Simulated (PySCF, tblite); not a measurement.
# C2H14Si4: geometry, infrared bands and NMR shifts

What infrared bands and NMR shifts should C2H14Si4 (`C[Si@H]([SiH3])[SiH2]C[SiH3]`) show?

Computed with tblite 0.8.0 and PySCF 2.14.0, with density-fitted response routines of our own, on a single molecule in the gas phase. Atoms count from 0, in the outputs and in this text.

### Step 1. The molecule as given

20 atoms, charge 0, multiplicity 1; geometry from: force field or distance geometry start.

Bonds of the start (Å): C0–Si1 1.87, Si1–Si2 2.22, Si1–Si3 2.24, Si3–C4 1.85, C4–Si5 1.86, C0–H6 1.11, C0–H7 1.10, C0–H8 1.11, Si1–H9 1.46, Si2–H10 1.47, Si2–H11 1.47, Si2–H12 1.45, Si3–H13 1.47, Si3–H14 1.48, C4–H15 1.12, C4–H16 1.11, Si5–H17 1.47, Si5–H18 1.47, Si5–H19 1.48.

### Step 2. Optimising the geometry with GFN2-xTB

Job settings and geometry (Å):

```
{"job": {"kind": "relax", "xc": "GFN2-xTB", "basis": "xTB"}, "charge": 0, "multiplicity": 1}
C     -2.174500     0.939300     1.503200
Si    -1.265300     0.455600    -0.060900
Si    -2.536300    -0.787000    -1.385400
Si     0.572900    -0.673300     0.559000
C      2.096400     0.376900     0.561800
Si     3.235400    -0.066700    -0.841400
H     -1.576100     1.727400     2.010100
H     -3.199000     1.289800     1.288900
H     -2.204100     0.041600     2.151600
H     -0.878100     1.664700    -0.781500
H     -2.372700    -0.355800    -2.783600
H     -3.932300    -0.589400    -0.963800
H     -2.094500    -2.168800    -1.277700
H      0.785800    -1.791200    -0.372600
H      0.347400    -1.252800     1.897700
H      1.797900     1.453100     0.496800
H      2.660700     0.277500     1.514100
H      2.955800    -1.449200    -1.261200
H      3.157300     0.897800    -1.945200
H      4.618300     0.021300    -0.312700
```

Launch:

```bash
> OMP_NUM_THREADS=1 python probes_run.py task.json out
```

The driver reads the jobs from task.json and runs them one after another.

**Question.** This job is followed by: GFN2-xTB harmonic vibrations, gas phase; GIAO PBE0/pcSseg-1 NMR shielding, non-relativistic, gas phase. Predict these results of the whole session: strongest single infrared mode (GFN2-xTB); zero-point energy (GFN2-xTB); 13C shifts against TMS (PBE0/pcSseg-1); 1H shifts against TMS (PBE0/pcSseg-1, means over atoms taken as alike); 29Si shifts against TMS (PBE0/pcSseg-1).

The runs gave:

| quantity | value |
| --- | --- |
| strongest single infrared mode (GFN2-xTB) | 800 cm⁻¹, 645 km/mol |
| zero-point energy (GFN2-xTB) | 85.1 kcal/mol |
| 13C shifts against TMS (PBE0/pcSseg-1) | -7.2, -13.6 ppm |
| 1H shifts against TMS (PBE0/pcSseg-1, means over atoms taken as alike) | 4.36, 4.04, 3.91, 3.91, 3.53, 0.25, 0.05, -0.24 ppm |
| 29Si shifts against TMS (PBE0/pcSseg-1) | -65.9, -71.9, -88.4, -109.5 ppm |

Relaxing lowered the energy by 0.583 eV in 263 steps; the close pair that moved most is Si1–Si2, from 2.217 to 2.323 Å. The lowest mode is imaginary (28i cm⁻¹), so the xTB geometry is not a minimum. The strongest single mode, at 800 cm⁻¹, is spread over several atoms, H19, H18, H17 among them. Unscaled tight-binding wavenumbers are off by several per cent, some by more. Its intensities can rank the bands wrongly.

Wall times with 20 atoms in the input: PBE0/pcSseg-1 NMR shielding in PySCF, 62 s, on one thread of Arm Neoverse N1. The hosts were shared with other jobs, which can slow a run.
